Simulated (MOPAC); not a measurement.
**CH4Cl2F2Si2 (SMILES F[Si](F)(Cl)C[SiH2]Cl): a chain of runs**

We compute a structure relaxation (singlet CH4Cl2F2Si2, PM6-D3H4X), then vibrational wavenumbers (singlet CH4Cl2F2Si2, PM6-D3H4X), then energy and one-electron properties (singlet CH4Cl2F2Si2, PM6-D3H4X), then the excited states (singlet CH4Cl2F2Si2, INDO/S(14 orbitals)), then the energy (triplet CH4Cl2F2Si2, PM6-D3H4X), then a structure relaxation (triplet CH4Cl2F2Si2, PM6-D3H4X) of CH4Cl2F2Si2. 

The results are computed with MOPAC 23.2.5.

6 further runs of the same task are left out: 1 that didn't finish, 5 set aside as unsound or not needed.

### 1 The system as given

The species is CH4Cl2F2Si2 (11 atoms), meant as a singlet with charge 0. As SMILES, `F[Si](F)(Cl)C[SiH2]Cl`. The shape comes from a force field and isn't a relaxed structure. This is one conformer, not always the lowest. The run starts from this shape.

Bond lengths: F1–Si2 1.574 Å, Si2–F3 1.633 Å, Si2–Cl4 2.020 Å, Si2–C5 1.865 Å, C5–Si6 1.815 Å, Si6–Cl7 2.041 Å, C5–H8 1.115 Å, C5–H9 1.106 Å, Si6–H10 1.450 Å, Si6–H11 1.466 Å. Some angles: F1–Si2–F3 107.5°, F1–Si2–Cl4 112.3°, F1–Si2–C5 108.9°, F3–Si2–Cl4 108.2°, F3–Si2–C5 109.3°, Cl4–Si2–C5 110.5°, Si2–C5–Si6 107.3°, C5–Si6–Cl7 111.3°, Si2–C5–H8 109.8°, Si2–C5–H9 106.5°.

### 2 A geometry optimisation at PM6-D3H4X (COSMO water) (run 1)

File run.mop:

```
pm6-d3h4x gradients eps=78.4 gnorm=0.01 singlet ef cycles=300 threads=1 aux(precision=6)
optimise of CH4Cl2F2Si2

F     -2.177700 +1    -0.207400 +1     0.731800 +1
Si    -1.215200 +1    -0.811700 +1    -0.356500 +1
F     -0.556300 +1    -2.169300 +1     0.268200 +1
Cl    -2.192900 +1    -1.309200 +1    -2.052500 +1
C      0.137200 +1     0.420800 +1    -0.718000 +1
Si     1.023700 +1     0.720000 +1     0.837700 +1
Cl     2.503700 +1    -0.655900 +1     1.125500 +1
H      0.814400 +1     0.019100 +1    -1.507500 +1
H     -0.360800 +1     1.332200 +1    -1.097400 +1
H      1.668300 +1     2.014800 +1     0.740900 +1
H      0.180900 +1     0.673400 +1     2.035900 +1
```

Command:

```
mopac run.mop
```

run.out:

```text
MOPAC v23.2.5
PM6-D3H4X CALCULATION RESULTS
[...]
 *  GNORM      - EXIT WHEN GRADIENT NORM DROPS BELOW 0.010
[...]
           Empirical Formula: C H4 F2 Si2 Cl2  =    11 atoms
      MOLECULAR POINT GROUP   :   C1
[...]
 CYCLE:     1 TIME:   0.035 TIME LEFT:  2.00D  GRAD.:    76.672 HEAT: -286.8365
[...]
 CYCLE:    62 TIME:   0.062 TIME LEFT:  2.00D  GRAD.:     0.676 HEAT: -293.8039
[...]
     SCF FIELD WAS ACHIEVED
[...]
          FINAL HEAT OF FORMATION =       -293.80394 KCAL/MOL =   -1229.27568 KJ/MOL
          VAN DER WAALS AREA      =        171.34 SQUARE ANGSTROMS
          DIELECTRIC ENERGY       =         -0.45852 EV
          COSMO AREA              =        171.34 SQUARE ANGSTROMS
          COSMO VOLUME            =        176.58 CUBIC ANGSTROMS
          GRADIENT NORM           =          0.67619          =       0.20388 PER ATOM
          IONIZATION POTENTIAL    =         10.569267 EV
          HOMO LUMO ENERGIES (EV) =        -10.569 -0.178
          NO. OF FILLED LEVELS    =         22
          MOLECULAR WEIGHT        =        181.1164         POINT GROUP:  C1
[...]
                             CARTESIAN COORDINATES
   1    F       -2.174348436    -0.542749945     0.782039163
   2   Si       -1.190464987    -0.868818867    -0.413523020
   3    F       -0.536773986    -2.264651904    -0.039263724
   4   Cl       -2.329514547    -1.201128354    -1.995365603
   5    C        0.054888256     0.412142570    -0.622221806
   6   Si        1.216527748     0.917897699     0.707304233
   7   Cl        2.387680214    -0.704312881     1.458543463
   8    H        0.652506101     0.108316195    -1.549283933
   9    H       -0.533145402     1.379644952    -0.852588967
  10    H        2.200367685     1.864071409     0.173738483
  11    H        0.517769498     1.490322374     1.861415531
           Empirical Formula: C H4 F2 Si2 Cl2  =    11 atoms
[...]
              NET ATOMIC CHARGES AND DIPOLE CONTRIBUTIONS
  ATOM NO.   TYPE          CHARGE      No. of ELECS.   s-Pop       p-Pop       d-Pop
    1          F          -0.302297        7.3023     1.93073     5.37156
    2         Si           0.754490        3.2455     0.92388     1.07931     1.24232
    3          F          -0.314754        7.3148     1.93128     5.38347
    4         Cl          -0.085248        7.0852     1.99066     5.09204     0.00254
    5          C          -0.769823        4.7698     1.09476     3.67506
    6         Si           0.535765        3.4642     1.15835     1.61708     0.68881
    7         Cl          -0.390128        7.3901     1.99433     5.39391     0.00189
    8          H           0.261062        0.7389     0.73894
    9          H           0.274767        0.7252     0.72523
   10          H           0.024489        0.9755     0.97551
   11          H           0.011678        0.9883     0.98832
 DIPOLE           X         Y         Z       TOTAL
 POINT-CHG.    -0.536     5.973    -3.313     6.851
 HYBRID        -0.171    -1.482     0.014     1.491
 SUM           -0.707     4.491    -3.299     5.617
[...]
 * JOB ENDED NORMALLY *
[...]
```

It took 1.8 s on 1 thread of Arm Neoverse N1, shared host.

The path in brief:

```tsv
step	energy from the first frame kept (eV)	largest force (eV/Å)
0	0.0000	1.9289
3	-0.1973	0.4130
6	-0.2256	0.1962
9	-0.2419	0.1747
12	-0.2593	0.1716
15	-0.2725	0.1035
18	-0.2784	0.1036
21	-0.2845	0.0881
24	-0.2863	0.0325
27	-0.2868	0.0300
30	-0.2869	0.0387
33	-0.2900	0.0557
36	-0.2932	0.0777
39	-0.2981	0.0672
42	-0.2998	0.0368
45	-0.3009	0.0206
48	-0.3005	0.0158
51	-0.3011	0.0108
54	-0.3012	0.0115
57	-0.3016	0.0186
60	-0.3021	0.0142
61	-0.3021	0.0133
```

After the run. Bond lengths: F1–Si2 1.582 Å, Si2–F3 1.586 Å, Si2–Cl4 1.977 Å, Si2–C5 1.799 Å, C5–Si6 1.837 Å, Si6–Cl7 2.137 Å, C5–H8 1.144 Å, C5–H9 1.155 Å, Si6–H10 1.466 Å, Si6–H11 1.466 Å. Some angles: F1–Si2–F3 105.0°, F1–Si2–Cl4 106.3°, F1–Si2–C5 111.8°, F3–Si2–Cl4 106.2°, F3–Si2–C5 111.6°, Cl4–Si2–C5 115.2°, Si2–C5–Si6 123.4°, C5–Si6–Cl7 113.1°, Si2–C5–H8 105.5°, Si2–C5–H9 105.5°.

### 3 The harmonic vibrations at PM6-D3H4X (COSMO water) (run 2)

File input.mop:

```
PM6-D3H4X EPS=78.4 LET THERMO(250,350,50) FORCE SINGLET THREADS=1 AUX(PRECISION=6)

F[Si](F)(Cl)C[SiH2]Cl
F -2.174348 1 -0.542750 1 0.782039 1
Si -1.190465 1 -0.868819 1 -0.413523 1
F -0.536774 1 -2.264652 1 -0.039264 1
Cl -2.329515 1 -1.201128 1 -1.995366 1
C 0.054888 1 0.412143 1 -0.622222 1
Si 1.216528 1 0.917898 1 0.707304 1
Cl 2.387680 1 -0.704313 1 1.458543 1
H 0.652506 1 0.108316 1 -1.549284 1
H -0.533145 1 1.379645 1 -0.852589 1
H 2.200368 1 1.864071 1 0.173738 1
H 0.517769 1 1.490322 1 1.861416 1
```

Command:

```
mopac input.mop
```

input.out:

```text
MOPAC v23.2.5
PM6-D3H4X CALCULATION RESULTS
[...]
           Empirical Formula: C H4 F2 Si2 Cl2  =    11 atoms
      MOLECULAR POINT GROUP   :   C1
[...]
 DIPOLE           X         Y         Z       TOTAL
 POINT-CHG.     0.927    -6.728    -0.873     6.847
 HYBRID         0.194     1.220     0.829     1.488
 SUM            1.120    -5.508    -0.044     5.621
          GRADIENT NORM =   2.07762
                              **** WARNING ****
[...]
           GRADIENT NORM SHOULD BE LESS THAN ABOUT 1.0 FOR THERMO
[...]
         ENERGY IS NOT MEANINGFULL. ZERO POINT ENERGY PRINTED
[...]
 FREQUENCY           -60.59         C  5 -- H  8         +23.8% (-99.9%)     97.6%
[...]
 FREQUENCY            15.28         C  5 -- Si 6         +17.0% (999.0%)      2.4%
[...]
 FREQUENCY          2132.76         Si 6 -- H 11         +96.2% ( 98.2%)     99.9%
[...]
 FREQUENCY          2136.77         Si 6 -- H 10         +95.8% ( 98.4%)    100.0%
[...]
 FREQUENCY          2515.69         C  5 -- H  9         +54.1% ( 76.2%)     98.4%
[...]
 FREQUENCY          2596.99         C  5 -- H  8         +55.1% ( 72.4%)     98.2%
[...]
   TEMP. (K)   PARTITION FUNCTION   H.O.F.    ENTHALPY  HEAT CAPACITY ENTROPY
                                   KCAL/MOL   CAL/MOLE    CAL/K/MOL  CAL/K/MOL
 298.00  VIB.     0.6657D+04                  4792.6210    28.4744    33.5767
         ROT.     0.9701D+06                   888.2803     2.9808    30.3748
         INT.     0.6458D+10                  5680.9013    31.4552    63.9515
         TRA.     0.2356D+28                  1480.4672     4.9680    41.4863
         TOT.                     -293.982    7161.3684    36.4232   105.4378
 250.00  VIB.     0.1764D+04                  3501.2093    25.2483    28.8597
         ROT.     0.7454D+06                   745.2016     2.9808    29.8513
[...]
           FORCE CONSTANT IN CARTESIAN COORDINATES (Millidynes/A)
    ATOM   CHEMICAL       X               Y               Z
   NUMBER   SYMBOL  FORCE CONSTANT  FORCE CONSTANT  FORCE CONSTANT
      1       F        3.370541        0.248580        0.399748
      2      Si        4.953951        5.087925        4.852791
      3       F        0.432827        3.162628        0.395673
      4      Cl        0.465207        0.660463        2.106691
      5       C        4.971652        4.623571        5.720687
      6      Si        4.357835        2.983219        4.871321
      7      Cl        0.184885        1.276994        0.185090
      8       H        3.618746        0.401704        0.464838
      9       H        0.798528        3.279962        0.366900
     10       H        1.013013        0.982686        1.229104
[...]
 * JOB ENDED NORMALLY *
[...]
```

Wall time 1.8 s (1 thread of Arm Neoverse N1, shared host).

### 4 The charge distribution at PM6-D3H4X (COSMO water) (run 3)

File run.mop:

```
PM6-D3H4X VECTORS DISP ENPART EPS=78.4 1SCF AUX(PRECISION=6) T=10M THREADS=1
job CH4Cl2F2Si2

F     -2.174348 +1    -0.542750 +1     0.782039 +1
Si    -1.190465 +1    -0.868819 +1    -0.413523 +1
F     -0.536774 +1    -2.264652 +1    -0.039264 +1
Cl    -2.329515 +1    -1.201128 +1    -1.995366 +1
C      0.054888 +1     0.412143 +1    -0.622222 +1
Si     1.216528 +1     0.917898 +1     0.707304 +1
Cl     2.387680 +1    -0.704313 +1     1.458543 +1
H      0.652506 +1     0.108316 +1    -1.549284 +1
H     -0.533145 +1     1.379645 +1    -0.852589 +1
H      2.200368 +1     1.864071 +1     0.173738 +1
H      0.517769 +1     1.490322 +1     1.861416 +1
```

Command:

```
mopac run.mop
```

run.out (excerpt; [...] marks lines left out):

```text
MOPAC v23.2.5
PM6-D3H4X CALCULATION RESULTS
[...]
           Empirical Formula: C H4 F2 Si2 Cl2  =    11 atoms
      MOLECULAR POINT GROUP   :   C1
[...]
     SCF FIELD WAS ACHIEVED
[...]
                              SUM =       -293.80394 KCAL/MOL = FINAL HEAT OF FORMATION
          VAN DER WAALS AREA      =        171.34 SQUARE ANGSTROMS
          TOTAL ENERGY            =      -1781.91475 EV
          ELECTRONIC ENERGY       =      -1359.52138 EV
          CORE-CORE REPULSION     =       -422.39337 EV
          DIELECTRIC ENERGY       =         -0.45845 EV
          COSMO AREA              =        171.34 SQUARE ANGSTROMS
          COSMO VOLUME            =        176.58 CUBIC ANGSTROMS
          IONIZATION POTENTIAL    =         10.569269 EV
          HOMO LUMO ENERGIES (EV) =        -10.569 -0.178
          NO. OF FILLED LEVELS    =         22
[...]
                             CARTESIAN COORDINATES
   1    F       -2.174348000    -0.542750000     0.782039000
   2   Si       -1.190465000    -0.868819000    -0.413523000
[...]
              NET ATOMIC CHARGES AND DIPOLE CONTRIBUTIONS
  ATOM NO.   TYPE          CHARGE      No. of ELECS.   s-Pop       p-Pop       d-Pop
    1          F          -0.302290        7.3023     1.93073     5.37156
    2         Si           0.754496        3.2455     0.92388     1.07930     1.24232
    3          F          -0.314739        7.3147     1.93128     5.38346
    4         Cl          -0.085255        7.0853     1.99066     5.09205     0.00254
    5          C          -0.769831        4.7698     1.09476     3.67507
    6         Si           0.535736        3.4643     1.15835     1.61709     0.68882
    7         Cl          -0.390096        7.3901     1.99433     5.39387     0.00189
    8          H           0.261057        0.7389     0.73894
    9          H           0.274758        0.7252     0.72524
   10          H           0.024482        0.9755     0.97552
   11          H           0.011681        0.9883     0.98832
 DIPOLE           X         Y         Z       TOTAL
 POINT-CHG.    -0.536     5.972    -3.313     6.850
 HYBRID        -0.171    -1.481     0.014     1.491
 SUM           -0.707     4.491    -3.299     5.617
[...]
 * JOB ENDED NORMALLY *
[...]
```

Wall time 0.08 s (1 thread of Arm Neoverse N1, shared host).

Atomic charges (e):

```tsv
atom	program's own
F1	-0.302
Si2	+0.754
F3	-0.315
Cl4	-0.085
C5	-0.770
Si6	+0.536
Cl7	-0.390
H8	+0.261
H9	+0.275
H10	+0.024
H11	+0.012
```

(Continued in part 2 of 2.)
